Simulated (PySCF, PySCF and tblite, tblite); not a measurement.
# Diboron dioxide (B2O2): conformers and averaged spectra

Which conformers does Diboron dioxide (B2O2) (`O=BB=O`) populate, and what do their averaged NMR parameters look like?

Computed with tblite 0.8.0 (tight binding) and PySCF 2.14.0 (DFT, with response routines of our own); each step states its level. Atoms count from 0 throughout.

### Step 1. The molecule as given

4 atoms, charge 0, multiplicity 1; geometry from: distance geometry.

Bonds of the start (Å): B1–B2 1.86, B2–O3 1.48, O0–B1 1.48.

### Step 2. GFN2-xTB relaxation, conformer 1

Job settings and geometry (Å):

```
{"job": {"xc": "GFN2-xTB", "basis": "xTB", "kind": "relax"}, "charge": 0, "multiplicity": 1}
O     -2.305600     0.228300    -0.066200
B     -0.878600    -0.116500     0.136200
B      0.923000     0.270300    -0.101500
O      2.271400    -0.335800     0.008600
```

On the command line:

```
$ OMP_NUM_THREADS=1 python ens_run.py task.json out
```

One launch serves the whole session.

The program printed:

```text
step      E/eV     max force
  0    -285.53137   11.150
  1    -289.84070    2.945
  2    -290.09215    2.884
  3    -290.78712    4.033
  4    -291.01503    0.443
  5    -291.01929    1.056
  6    -291.02618    0.354
  7    -291.02925    0.430
  8    -291.03168    0.469
  9    -291.03284    0.115
 10    -291.03303    0.051
 11    -291.03320    0.090
 12    -291.03378    0.181
 13    -291.03452    0.194
 14    -291.03492    0.081
 15    -291.03497    0.035
 16    -291.03497    0.035
 17    -291.03493    0.076
 18    -291.03498    0.004
 19    -291.03498    0.003
```

The energy fell by 5.504 eV, and the atoms moved 0.32 Å (root mean square).

### Step 3. DFT optimisation, start 1: PBE0-D3(BJ)/def2-SVP

Job settings and geometry (Å):

```
{"job": {"kind": "geom", "xc": "PBE0", "basis": "def2-SVP", "d3": "d3bj", "grid": 1, "maxiter": 40}, "charge": 0, "multiplicity": 1}
O     -1.989754     0.151960     0.009030
B     -0.804918     0.066612    -0.000112
B      0.809869    -0.045811    -0.012133
O      1.995037    -0.126440    -0.019639
```

The program printed:

```text
step      E/eV     max force
  0     -5438.26957   1.1066
  1     -5438.29434   0.2425
  2     -5438.29480   0.0180
```

It took 1.6 s on 1 thread of Intel Xeon 6975P-C, shared host; peak memory 0.25 GiB.

Relaxing gained 0.025 eV and moved the atoms by 0.02 Å on average (rms).

### Step 4. Shieldings, conformer 1: KT3/pcSseg-2

Job settings and geometry (Å):

```
{"job": {"xc": "KT3", "basis": "pcSseg-2", "kind": "nmr", "pop": true}, "charge": 0, "multiplicity": 1}
O     -2.017563     0.152663     0.008887
B     -0.821200     0.069096     0.000243
B      0.826313    -0.045979    -0.011655
O      2.022683    -0.129460    -0.020329
```

The program printed:

```text
coarse grid: 4344 points
cycle   1  E = -202.8163346364  dE =  6.518e-01  |g| = 1.357e+00  |ddm| = 1.889e+00
cycle   2  E = -198.7605140669  dE =  4.056e+00  |g| = 4.206e+00  |ddm| = 3.283e+00
cycle   3  E = -203.1717466092  dE = -4.411e+00  |g| = 2.182e-01  |ddm| = 2.945e+00
cycle   4  E = -203.1829292272  dE = -1.118e-02  |g| = 1.367e-01  |ddm| = 3.114e-01
cycle   5  E = -203.1877332363  dE = -4.804e-03  |g| = 2.732e-02  |ddm| = 1.037e-01
cycle   6  E = -203.1878933325  dE = -1.601e-04  |g| = 5.838e-03  |ddm| = 8.980e-03
cycle   7  E = -203.1878998715  dE = -6.539e-06  |g| = 6.992e-04  |ddm| = 2.580e-03
final grid: 44832 points
cycle   8  E = -203.2076730224  dE = -2.101e-04  |g| = 2.672e-02  |ddm| = 1.101e-01
cycle   9  E = -203.2062812149  dE =  1.392e-03  |g| = 8.690e-02  |ddm| = 4.214e-02
cycle  10  E = -203.2078025257  dE = -1.521e-03  |g| = 3.281e-03  |ddm| = 3.399e-02
cycle  11  E = -203.2078052796  dE = -2.754e-06  |g| = 3.716e-04  |ddm| = 2.395e-03
cycle  12  E = -203.2078053170  dE = -3.739e-08  |g| = 7.960e-05  |ddm| = 4.059e-04
cycle  13  E = -203.2078053180  dE = -9.667e-10  |g| = 4.312e-05  |ddm| = 4.152e-05
cycle  14  E = -203.2078053183  dE = -3.834e-10  |g| = 2.066e-06  |ddm| = 1.797e-05
converged SCF energy = -203.2078053183

GIAO shielding tensors (ppm)
atom      isotropic    diamagn.    paramagn.     s11        s22        s33       span
  0 O        0.464     391.916    -391.452   -205.237   -205.235    411.865    617.102
  1 B       92.998     206.124    -113.126     29.011     29.012    220.970    191.959
  2 B       92.997     206.124    -113.126     29.011     29.011    220.970    191.959
  3 O        0.464     391.916    -391.452   -205.238   -205.236    411.865    617.102
```

It took 7 s on 1 thread of Intel Xeon 6975P-C, shared host; peak memory 0.55 GiB.

This run: HOMO -9.48 eV, LUMO -3.33 eV; dipole 0.00 D.

### Step 5. Single-point energy, conformer 1: PBE0/def2-TZVP

Job settings and geometry (Å):

```
{"job": {"xc": "PBE0", "basis": "def2-TZVP", "kind": "sp"}, "charge": 0, "multiplicity": 1}
O     -2.017563     0.152663     0.008887
B     -0.821200     0.069096     0.000243
B      0.826313    -0.045979    -0.011655
O      2.022683    -0.129460    -0.020329
```

The program printed:

```text
coarse grid: 4344 points
cycle   1  E = -199.7974025314  dE =  5.845e-01  |g| = 1.169e+00  |ddm| = 2.330e+00
cycle   2  E = -197.9396729200  dE =  1.858e+00  |g| = 3.165e+00  |ddm| = 3.108e+00
cycle   3  E = -200.0776773434  dE = -2.138e+00  |g| = 8.261e-02  |ddm| = 2.472e+00
cycle   4  E = -200.0791344140  dE = -1.457e-03  |g| = 5.032e-02  |ddm| = 1.296e-01
cycle   5  E = -200.0797296524  dE = -5.952e-04  |g| = 1.108e-02  |ddm| = 3.962e-02
cycle   6  E = -200.0797525165  dE = -2.286e-05  |g| = 2.305e-03  |ddm| = 9.294e-03
cycle   7  E = -200.0797535223  dE = -1.006e-06  |g| = 1.785e-04  |ddm| = 1.663e-03
final grid: 44832 points
cycle   8  E = -200.0797410640  dE = -9.503e-06  |g| = 1.502e-02  |ddm| = 6.539e-02
cycle   9  E = -200.0795424978  dE =  1.986e-04  |g| = 3.568e-02  |ddm| = 2.530e-02
cycle  10  E = -200.0797821117  dE = -2.396e-04  |g| = 4.472e-04  |ddm| = 1.871e-02
cycle  11  E = -200.0797821575  dE = -4.586e-08  |g| = 1.115e-04  |ddm| = 3.744e-04
cycle  12  E = -200.0797821602  dE = -2.632e-09  |g| = 2.421e-05  |ddm| = 1.022e-04
cycle  13  E = -200.0797821602  dE = -2.115e-11  |g| = 2.132e-05  |ddm| = 2.922e-05
converged SCF energy = -200.0797821602
```

It took 1.7 s on 1 thread of Intel Xeon 6975P-C, shared host; peak memory 0.42 GiB.

This run: HOMO -10.98 eV, LUMO -2.45 eV; dipole 0.00 D.

### Step 6. Couplings, conformer 1: B3LYP/pcJ-1

Job settings and geometry (Å):

```
{"job": {"xc": "B3LYP", "basis": "pcJ-1", "kind": "j"}, "charge": 0, "multiplicity": 1}
O     -2.017563     0.152663     0.008887
B     -0.821200     0.069096     0.000243
B      0.826313    -0.045979    -0.011655
O      2.022683    -0.129460    -0.020329
```

The program printed:

```text
coarse grid: 4344 points
cycle   1  E = -199.9009896789  dE =  5.729e-01  |g| = 1.232e+00  |ddm| = 2.086e+00
cycle   2  E = -197.6202911844  dE =  2.281e+00  |g| = 3.457e+00  |ddm| = 3.483e+00
cycle   3  E = -200.2029546899  dE = -2.583e+00  |g| = 1.007e-01  |ddm| = 2.928e+00
cycle   4  E = -200.2051467497  dE = -2.192e-03  |g| = 5.993e-02  |ddm| = 1.334e-01
cycle   5  E = -200.2060349351  dE = -8.882e-04  |g| = 1.227e-02  |ddm| = 4.095e-02
cycle   6  E = -200.2060629222  dE = -2.799e-05  |g| = 2.804e-03  |ddm| = 6.108e-03
cycle   7  E = -200.2060644131  dE = -1.491e-06  |g| = 2.689e-04  |ddm| = 1.776e-03
final grid: 44832 points
cycle   8  E = -200.2537249779  dE = -1.083e-04  |g| = 8.383e-03  |ddm| = 1.056e-02
cycle   9  E = -200.2536660244  dE =  5.895e-05  |g| = 1.947e-02  |ddm| = 1.282e-02
cycle  10  E = -200.2537352679  dE = -6.924e-05  |g| = 1.288e-03  |ddm| = 1.083e-02
cycle  11  E = -200.2537356133  dE = -3.455e-07  |g| = 1.772e-04  |ddm| = 7.866e-04
cycle  12  E = -200.2537356207  dE = -7.353e-09  |g| = 3.229e-05  |ddm| = 1.294e-04
cycle  13  E = -200.2537356206  dE =  5.707e-11  |g| = 3.642e-05  |ddm| = 3.484e-05
cycle  14  E = -200.2537356209  dE = -2.434e-10  |g| = 7.725e-07  |ddm| = 1.933e-05
converged SCF energy = -200.2537356209

Indirect spin-spin couplings (Hz)
  i      j    bonds     total        FC       PSO       DSO        SD
  0 O    1 B    1    -26.422   -22.687     2.923     0.025    -6.684
  0 O    2 B    2     -3.903    -2.462    -1.216     0.056    -0.281
  0 O    3 O    3      5.777    -0.028     3.740    -0.028     2.094
  1 B    2 B    1    221.352   221.090    -0.392     0.311     0.342
  1 B    3 O    2     -3.903    -2.462    -1.216     0.056    -0.281
  2 B    3 O    1    -26.422   -22.687     2.923     0.025    -6.684
```

It took 3.3 s on 1 thread of Intel Xeon 6975P-C, shared host; peak memory 0.42 GiB.

This run: HOMO -10.74 eV, LUMO -2.58 eV; dipole 0.00 D.

### Step 7. The ensemble: properties at KT3/pcSseg-2

Job settings and geometry (Å):

```
{"job": {"study": "conf", "smiles": "O=BB=O", "search": {"seed": 9193, "n_embed": 90, "ff_keep": 14, "window": 3.0, "nmax": 8, "temps": [250, 273.15, 298.15, 323.15, 373.15], "t_ref": 298.15, "order": 0.0005, "geom": true}, "level": {"nmr": {"xc": "KT3", "basis": "pcSseg-2"}, "sp": {"xc": "PBE0", "basis": "def2-TZVP"}, "j": {"xc": "B3LYP", "basis": "pcJ-1", "top": 4}}, "kind": "conf"}, "charge": 0, "multiplicity": 1}
O     -2.017563     0.152663     0.008887
B     -0.821200     0.069096     0.000243
B      0.826313    -0.045979    -0.011655
O      2.022683    -0.129460    -0.020329
```

The program printed:

```text
conformer  sym    E(xTB)   E(DFT)   G(298.15 K)  weight  dipole/D
    1     D*h     0.000    0.000    0.000   1.0000    0.000

mean shielding (ppm) by class
class atoms           250 K   273.15 K   298.15 K   323.15 K   373.15 K
  0 O  0,3            0.464      0.464      0.464      0.464      0.464
  1 B  1,2           92.998     92.998     92.998     92.998     92.998
```

It took 13 s on 1 thread of Intel Xeon 6975P-C, shared host. This counts the runs that the step sums up.

Energies: PBE0/def2-TZVP with D3(BJ).

Conformer by conformer (298 K):

```
no.  group  mirror pair  ΔE xTB  ΔE DFT    ΔG  weight (%)  μ (D)  A, B, C (GHz)
  1    D*h           no    0.00    0.00  0.00       100.0   0.00     3.46, 3.46
```

Energies in kcal/mol. ΔG holds xTB vibrations and rotation, symmetry numbers and mirror pairs.

Shifts against references run at the same level ($^{11}$B BF3·OEt2 98.6, $^{17}$O H2O 323.8 ppm of shielding), by class of atoms, at 298 K:

```
 atoms           environment  average
O0, O3    oxygen bonded to B    323.3
B1, B2  boron bonded to B, O      5.6
```

Couplings (Hz, B3LYP/pcJ-1; one pair named for each class), from conformers that hold 100 % of the weight:

```
 pair  bonds  average
B1–B2      1    221.3
O0–B1      1    -26.4
O0–B2      2     -3.9
O0–O3      3      5.8
```

### Step 8. Shieldings, conformer 1: mPW1PW91/pcSseg-1

Job settings and geometry (Å):

```
{"job": {"xc": "mPW1PW91", "basis": "pcSseg-1", "grid": 1, "kind": "nmr", "pop": false}, "charge": 0, "multiplicity": 1}
O     -2.017563     0.152663     0.008887
B     -0.821200     0.069096     0.000243
B      0.826313    -0.045979    -0.011655
O      2.022683    -0.129460    -0.020329
```

The program printed:

```text
final grid: 20720 points
cycle   1  E = -199.8719299233  dE =  5.795e-01  |g| = 1.177e+00  |ddm| = 2.034e+00
cycle   2  E = -198.0190042380  dE =  1.853e+00  |g| = 3.146e+00  |ddm| = 3.220e+00
cycle   3  E = -200.1583760776  dE = -2.139e+00  |g| = 7.719e-02  |ddm| = 2.656e+00
cycle   4  E = -200.1597078827  dE = -1.332e-03  |g| = 4.506e-02  |ddm| = 1.009e-01
cycle   5  E = -200.1601984008  dE = -4.905e-04  |g| = 9.664e-03  |ddm| = 3.015e-02
cycle   6  E = -200.1602154831  dE = -1.708e-05  |g| = 2.144e-03  |ddm| = 5.475e-03
cycle   7  E = -200.1602163686  dE = -8.855e-07  |g| = 1.702e-04  |ddm| = 1.614e-03
cycle   8  E = -200.1602163738  dE = -5.207e-09  |g| = 6.220e-05  |ddm| = 1.391e-04
cycle   9  E = -200.1602163745  dE = -7.224e-10  |g| = 6.626e-06  |ddm| = 3.754e-05
converged SCF energy = -200.1602163745

GIAO shielding tensors (ppm)
atom      isotropic    diamagn.    paramagn.     s11        s22        s33       span
  0 O      -14.698     394.490    -409.188   -227.423   -227.406    410.735    638.158
  1 B       88.567     205.184    -116.617     22.824     22.825    220.052    197.228
  2 B       88.567     205.184    -116.617     22.824     22.825    220.052    197.228
  3 O      -14.696     394.490    -409.187   -227.421   -227.403    410.735    638.156
```

Run time: 0.82 s. Hardware: 1 thread of Intel Xeon 6975P-C, shared host; peak memory 0.42 GiB.

This run: HOMO -11.05 eV, LUMO -2.37 eV; dipole 0.00 D.

### Step 9. Single-point energy, conformer 1: CAM-B3LYP/pcseg-1

Job settings and geometry (Å):

```
{"job": {"xc": "CAM-B3LYP", "basis": "pcseg-1", "kind": "sp"}, "charge": 0, "multiplicity": 1}
O     -2.017563     0.152663     0.008887
B     -0.821200     0.069096     0.000243
B      0.826313    -0.045979    -0.011655
O      2.022683    -0.129460    -0.020329
```

The program printed:

```text
coarse grid: 4344 points
cycle   1  E = -199.7853799913  dE =  5.805e-01  |g| = 1.132e+00  |ddm| = 2.321e+00
cycle   2  E = -198.7909027231  dE =  9.945e-01  |g| = 2.527e+00  |ddm| = 2.907e+00
cycle   3  E = -200.0757494811  dE = -1.285e+00  |g| = 5.567e-02  |ddm| = 2.151e+00
cycle   4  E = -200.0762997694  dE = -5.503e-04  |g| = 2.302e-02  |ddm| = 7.516e-02
cycle   5  E = -200.0764198533  dE = -1.201e-04  |g| = 4.088e-03  |ddm| = 2.955e-02
cycle   6  E = -200.0764234427  dE = -3.589e-06  |g| = 7.464e-04  |ddm| = 7.412e-03
final grid: 44832 points
cycle   7  E = -200.1250327597  dE = -1.764e-05  |g| = 4.993e-03  |ddm| = 1.268e-02
cycle   8  E = -200.1250209826  dE =  1.178e-05  |g| = 9.682e-03  |ddm| = 8.664e-03
cycle   9  E = -200.1250383144  dE = -1.733e-05  |g| = 3.773e-04  |ddm| = 6.249e-03
cycle  10  E = -200.1250383491  dE = -3.467e-08  |g| = 2.658e-05  |ddm| = 7.501e-04
cycle  11  E = -200.1250383494  dE = -2.537e-10  |g| = 6.462e-06  |ddm| = 7.935e-05
converged SCF energy = -200.1250383494
```

Wall time 0.76 s (1 thread of Intel Xeon 6975P-C, shared host); peak memory 0.42 GiB.

Key values: HOMO -12.46 eV, LUMO -1.14 eV; dipole 0.00 D.

### Step 10. Averages: properties at mPW1PW91/pcSseg-1

Job settings and geometry (Å):

```
{"job": {"study": "conf", "smiles": "O=BB=O", "search": {"seed": 9193, "n_embed": 90, "ff_keep": 14, "window": 3.0, "nmax": 8, "temps": [250, 273.15, 298.15, 323.15, 373.15], "t_ref": 298.15, "order": 0.0005, "geom": true}, "level": {"nmr": {"xc": "mPW1PW91", "basis": "pcSseg-1", "grid": 1}, "sp": {"xc": "CAM-B3LYP", "basis": "pcseg-1"}, "change": "mPW1PW91/pcSseg-1; energies CAM-B3LYP/pcseg-1; grid level 1", "top": 4}, "kind": "conf"}, "charge": 0, "multiplicity": 1}
O     -2.017563     0.152663     0.008887
B     -0.821200     0.069096     0.000243
B      0.826313    -0.045979    -0.011655
O      2.022683    -0.129460    -0.020329
```

The program printed:

```text
conformer  sym    E(xTB)   E(DFT)   G(298.15 K)  weight  dipole/D
    1     D*h     0.000    0.000    0.000   1.0000    0.000

mean shielding (ppm) by class
class atoms           250 K   273.15 K   298.15 K   323.15 K   373.15 K
  0 O  0,3          -14.697    -14.697    -14.697    -14.697    -14.697
  1 B  1,2           88.567     88.567     88.567     88.567     88.567
```

It took 1.7 s on 1 thread of Intel Xeon 6975P-C, shared host. This counts the runs that the step sums up.

Against the first level, at 298 K (shifts, ppm; largest changes first):

```
 atoms  KT3/pcSseg-2  mPW1PW91/pcSseg-1  change
O0, O3         323.3              348.0   +24.7
B1, B2           5.6               12.2    +6.6
```

Weights: from PBE0/def2-TZVP energies 1: 100 %; from CAM-B3LYP/pcseg-1 energies 1: 100 % (with a dispersion term where the level has one and the same thermal terms, so they don't follow from the SCF energies alone). Times: 13 s and 1.7 s.

### Step 11. What came out

| quantity | value |
| --- | --- |
| conformers | 1; the first in weight is no. 1 (D*h), 100 % at 298 K |
| root-mean-square dipole | 0.00 D |

The search found one conformer in the window, so the averages are its own values. Going from KT3/pcSseg-2 to mPW1PW91/pcSseg-1 moves O0 most, by 24.7 ppm.
